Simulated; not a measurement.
**NiO, 4 atoms: a single-point run on a GPU**

Aim: the ground state of NiO in a cell of 4 atoms at the typed geometry, and what it costs in time.

Method: run time, single point, PBE, NC, in the program early development.

### 1 The structure to begin with

It takes space group Cm (No. 8, monoclinic). The conventional cell has a = 5.107 Å, b = 2.949 Å, c = 2.949 Å, α = 90.00°, β = 125.26°, γ = 90.00°. Ni (site symmetry m) is surrounded by 6 O at 2.04 to 2.13 Å. O (site symmetry m) is surrounded by 6 Ni at 2.04 to 2.13 Å.

That group holds at a tolerance of 0.01 Å; at 0.001 Å the coordinates give P1. The atoms stand a little off the sites of a more symmetric structure (Fm-3m at a tolerance of 0.3 Å), so results at this geometry aren't those of that ideal crystal.

Coordinates:

```
CELL_PARAMETERS angstrom
4.17000 2.08500 2.08500
2.08500 4.17000 2.08500
2.08500 2.08500 4.17000
ATOMIC_POSITIONS crystal
Ni 0.00000 0.00000 0.00000
Ni 0.50000 0.50000 0.50000
O 0.25600 0.24600 0.25900
O 0.75600 0.74600 0.75900
```

### 2 The calculation

The input, input.yaml:

```yaml
crystal:
  lattice:
    - [4.17, 2.085, 2.085]
    - [2.085, 4.17, 2.085]
    - [2.085, 2.085, 4.17]
  atoms:
    - { symbol: Ni, position: [0, 0, 0], spin: 2 }
    - { symbol: Ni, position: [0.5, 0.5, 0.5], spin: -2 }
    - { symbol: O, position: [0.256, 0.246, 0.259] }
    - { symbol: O, position: [0.756, 0.746, 0.759] }
kpoints:
  mp_grid: { grid: [8, 8, 8], shift: [0, 0, 0] }
hamiltonian:
  xc: pbe
  pseudopotentials: { kind: nc }
magnetization:
  spin_polarized: true
scf:
  occupations: { method: fermi_dirac }
  algorithm: direct_min
output:
  forces: true
```

Command:

```console
$ dft run input --backend cuda --devices 1 --threads 11 --events-out ev
```

The file ev holds the program's event stream: a line an event, wall_s in seconds from launch. Shown abridged and rounded, without the events on hardware, phases and memory, routine notices, empty fields, tables of k points and occupations, and bookkeeping fields. Long arrays show their count and first entries.

ev, cut to the lines that bear on the results:

```text
{"event":"step_started","wall_s":0.018,"data":{"kind":"scf"}}
{"event":"scf_started","wall_s":0.260,"data":{"index":0,"role":"production"}}
[...]
{"event":"nscf","wall_s":112.855,"data":{"n_k":260,"n_bands":32,"n_guard_bands":0,"n_alloc":11,"k_batch":32}}
[...]
{"event":"device_alloc_peak","wall_s":118.227,"data":{"alloc_peak_gib":[19.609889]}}
{"event":"step_finished","wall_s":118.227,"data":{"kind":"scf"}}
```

Run time: 2 min. Hardware: 1 × NVIDIA GB300 Max-Q with 11 threads of Arm Neoverse V2 (Grace), shared host; peak host memory 2.4 GiB. GPU memory at its peak: 20 GiB.

### 3 Read from the stream

Residual in the first SCF:

pass, log10 dr2 and a bar:
```
        1        1.7 ##############################
        2        0.1 #########################
        3       -0.2 ########################
        4       -1.3 #####################
        5       -1.9 ###################
        6       -1.9 ###################
        7       -3.4 ##############
        8       -6.0 ######
        9       -8.0 
       10       -8.0
```

The clock, by part of the run:

```
       stage  seconds  share (%)
    start-up     0.26          0
   first SCF      110         95
all after it      5.4          5
```

### 4 Results

| quantity | value |
| --- | --- |
| time per pass of the first SCF | 11 s |
| free energy | -10198.3984 eV (-2549.5996 eV/atom) |
| electrons solved for | 48 |
| SCF passes in all | 10 |
| total and absolute magnetisation | 0.00, 3.10 μB |
| site moments | Ni -1.39 to +1.39, O -0.03 to +0.03 μB |
| largest force | 0.269 eV/Å |
| wall time | 2 min (1 × NVIDIA GB300 Max-Q with 11 threads of Arm Neoverse V2 (Grace), shared host) |

In words: Of the time up to the last event, 95 % went to the first SCF. The state found has moments that cancel. Another start could end lower. The geometry is not relaxed: force components reach 0.21 eV/Å.
